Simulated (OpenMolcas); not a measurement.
# A workflow on N

Aim: a series of 9 runs (ROHF/def2-TZVPP, CASSCF(5,4)/def2-TZVPP, CASPT2(5,4)/def2-TZVPP, CASPT2[IPEA 0](5,4)/def2-TZVPP, SC-NEVPT2(5,4)/def2-TZVPP, PC-NEVPT2(5,4)/def2-TZVPP, MC-PDFT[tPBE](5,4)/def2-TZVPP, MC-PDFT[ftPBE](5,4)/def2-TZVPP, and more) of N. 

The calculation is run with OpenMolcas 26.06.

## Step 1: A single-point energy at ROHF/def2-TZVPP (run 1)

The input, coord.xyz:

```xyz
1

N      0.000000     0.000000     0.000000
```

The input, step1.inp:

```
&GATEWAY
  BasLib
  $CurrDir
  Coord
  coord.xyz
  Basis
  def2-TZVPP
  Group
  NoSym

&SEWARD

&SCF
  UHF
  Spin
  4
  PrOrbitals
  1

&RASSCF
  FileOrb
  $Project.UnaOrb
  Spin
  4
  Nactel
  3 0 0
  Inactive
  2
  Ras2
  3
  OutOrbitals
  Canonical
  OrbListing
  NoCore
```

The basis set def2-TZVPP is read from a file made from the Basis Set Exchange's data (not shown).

Command:

```console
$ export MOLCAS_MEM=1860
$ pymolcas step1.inp > step1.log
```

Output:

```text
--- Start Module: gateway ---
[...]
--- Stop Module: gateway /rc=_RC_ALL_IS_WELL_ ---
[...]
      Basis functions           31
[...]
--- Start Module: scf ---
[...]
       Convergence after  10 Iterations
[...]
::    Total SCF energy                                -54.4027468846
[...]
      Total spin, S                                     1.5019324654
[...]
--- Stop Module: scf /rc=_RC_ALL_IS_WELL_ ---
[...]
--- Start Module: rasscf ---
[...]
      Number of active orbitals                  3
[...]
      Spin quantum number                      1.5
[...]
      Active orbitals                            3
[...]
      Number of CSFs                             1
[...]
      Number of root(s) required                 1
[...]
      Convergence after  7 iterations
[...]
      printout of CI-coefficients larger than  0.05 for root  1
      energy=     -54.399175
      conf/sym  111     Coeff  Weight
             1  uuu   1.00000 1.00000
      Natural orbitals and occupation numbers for root  1
      sym 1:   1.000000   1.000000   1.000000
      ************************************************************************************************************************
      *                                                    Final results                                                     *
[...]
::    RASSCF root number  1 Total energy:    -54.39917537
[...]
      Total electronic charge=    7.000000
      Total            charge=   -0.000000
[...]
      Dipole Moment (debye):
      Origin of the operator (angstrom)=    0.0000    0.0000    0.0000
                   X= -1.3398E-16               Y=  3.3928E-16               Z=  1.8251E-16           Total=  4.0789E-16
      Quadrupole Moment (debye*angstrom):
[...]
--- Stop Module: rasscf /rc=_RC_ALL_IS_WELL_ ---
[...]
```

Run time: 4.8 s. Hardware: 1 thread of AMD EPYC 7R43 (Zen 3), shared host; peak memory 0.37 GiB.

## Step 2: The N atom: a single-point energy at CASSCF(5,4)/def2-TZVPP (run 2)

coord.xyz is that of step 1.

The input, step2.input:

```
&GATEWAY
 BasLib
 $CurrDir
 Coord
 coord.xyz
 Basis
 def2-TZVPP
 Group
 NoSym

&SEWARD

&RASSCF
 FileOrb
 $CurrDir/step1.RasOrb
 Spin
 4
 Nactel
 5 0 0
 Inactive
 1
 Ras2
 4
 OrbListing
 NoCore
 OrbAppear
 Compact
```

The basis set def2-TZVPP is read from a file made from the Basis Set Exchange's data (not shown).

Command:

```console
$ export MOLCAS_MEM=1860
$ pymolcas step2.input > step2.log
```

Output:

```text
--- Start Module: gateway ---
[...]
--- Stop Module: gateway /rc=_RC_ALL_IS_WELL_ ---
--- Start Module: seward ---
[...]
      Basis functions           31
--- Stop Module: seward /rc=_RC_ALL_IS_WELL_ ---
[...]
--- Start Module: rasscf ---
[...]
      Number of active orbitals                  4
[...]
      Spin quantum number                      1.5
[...]
      Active orbitals                            4
[...]
      Number of CSFs                             4
[...]
      Number of root(s) required                 1
[...]
 ###    WARNING: Problems in orbital optimization.                           ###
 ###############################################################################
  Warning: In symmetry  1, orbital p=   2 has diagonal density matrix element D(p,p) close to two. (2 - D(p,p))= -8.881784E-16
[...]
 ###    WARNING: Problems in orbital optimization.                           ###
 ###############################################################################
  Warning: In symmetry  1, orbital p=   2 has diagonal density matrix element D(p,p) close to two. (2 - D(p,p))=  0.000000E+00
[...]
 ###    WARNING: Problems in orbital optimization.                           ###
 ###############################################################################
  Warning: In symmetry  1, orbital p=   2 has diagonal density matrix element D(p,p) close to two. (2 - D(p,p))=  0.000000E+00
[...]
 ###    WARNING: Problems in orbital optimization.                           ###
 ###############################################################################
  Warning: In symmetry  1, orbital p=   2 has diagonal density matrix element D(p,p) close to two. (2 - D(p,p))= -8.881784E-16
[...]
      Convergence after  4 iterations
[...]
      printout of CI-coefficients larger than  0.05 for root  1
      energy=     -54.399175
      conf/sym  1111     Coeff  Weight
             1  2uuu   1.00000 1.00000
      Natural orbitals and occupation numbers for root  1
      sym 1:   2.000000   1.000000   1.000000   1.000000
      ************************************************************************************************************************
      *                                                    Final results                                                     *
[...]
::    RASSCF root number  1 Total energy:    -54.39917537
[...]
      Total electronic charge=    7.000000
      Total            charge=   -0.000000
[...]
      Dipole Moment (debye):
      Origin of the operator (angstrom)=    0.0000    0.0000    0.0000
                   X=  5.3244E-16               Y=  2.3336E-13               Z=  4.7836E-14           Total=  2.3821E-13
      Quadrupole Moment (debye*angstrom):
[...]
--- Stop Module: rasscf /rc=_RC_ALL_IS_WELL_ ---
[...]
```

Wall time 3.3 s (1 thread of AMD EPYC 7R43 (Zen 3), shared host); peak memory 0.37 GiB.

Runs 3 to 7 aren't shown in full; the table further down has their settings and results.

## Step 3: The N atom: a single-point energy at MC-PDFT[ftPBE](5,4)/def2-TZVPP (run 8)

coord.xyz is that of step 2.

The input, step8.input:

```
&GATEWAY
  BasLib
  $CurrDir
  Coord
  coord.xyz
  Basis
  def2-TZVPP
  Group
  NoSym

&SEWARD

&RASSCF
  FileOrb
  $CurrDir/step2.RasOrb
  Spin
  4
  Nactel
  5 0 0
  Inactive
  1
  Ras2
  4
  OrbListing
  NoCore
  OrbAppear
  Compact

&MCPDFT
  KSDFT
  FT:PBE
```

The basis set def2-TZVPP is read from a file made from the Basis Set Exchange's data (not shown).

Run the same way, it converges to -54.54028 Eh (log not shown).

## Step 4: The N atom: the energy at MRCI(5,4)/def2-TZVPP (run 9)

coord.xyz is that of step 3.

The input, step9.input:

```
* N MRCI

&GATEWAY
  BasLib = $CurrDir
  Coord = coord.xyz
  Basis = def2-TZVPP
  Group = NoSym

&SEWARD

&RASSCF
  FileOrb = $CurrDir/step2.RasOrb
  Spin = 4
  Nactel = 5 0 0
  Inactive = 1
  Ras2 = 4
  OrbListing = NoCore
  OrbAppear = Compact

&MOTRA
  LumOrb
  Frozen = 1

&GUGA
  Electrons = 5
  Spin = 4
  Inactive = 0
  Active = 4
  CIAll = 1

&MRCI
  SDCI
```

The basis set def2-TZVPP is read from a file made from the Basis Set Exchange's data (not shown).

Run the same way, it converges to -54.51341 Eh (log not shown).

## Step 5: All runs side by side

```csv
run,level,active rule,inactive,energy (Eh),dipole moment (D) of the reference,wall time
1,ROHF/def2-TZVPP,–,–,-54.399175,0.00,4.8 s
2,"CASSCF(5,4)/def2-TZVPP",full valence,1,-54.399175,0.00,3.3 s
3,"CASPT2(5,4)/def2-TZVPP",full valence,1,-54.501604,0.00,3.9 s
4,"CASPT2[IPEA 0](5,4)/def2-TZVPP",full valence,1,-54.509580,0.00,3.3 s
5,"SC-NEVPT2(5,4)/def2-TZVPP",full valence,1,-54.495074,0.00,3.3 s
6,"PC-NEVPT2(5,4)/def2-TZVPP",full valence,1,-54.495198,0.00,3.3 s
7,"MC-PDFT[tPBE](5,4)/def2-TZVPP",full valence,1,-54.527981,0.00,3.6 s
8,"MC-PDFT[ftPBE](5,4)/def2-TZVPP",full valence,1,-54.540283,0.00,3.6 s
9,"MRCI(5,4)/def2-TZVPP",full valence,1,-54.513410,0.00,3.6 s
```

## Step 6: Results

| quantity | value |
| --- | --- |
| N atom, run 9: total energy | -54.51341 Eh |
| N atom, run 9: dipole moment (CASSCF density) | 0.00 D |

**Reading.** Below the ROHF energy at the same shape and in the same basis (def2-TZVPP): CASSCF(5,4) +0.0 mEh; CASPT2(5,4) -102.4 mEh; CASPT2[IPEA 0](5,4) -110.4 mEh; SC-NEVPT2(5,4) -95.9 mEh; PC-NEVPT2(5,4) -96.0 mEh; MRCI(5,4) -114.2 mEh. Active-space methods hold only the correlation inside their space unless a perturbation or CI step follows. All runs together took 33 s, the longest 4.8 s.
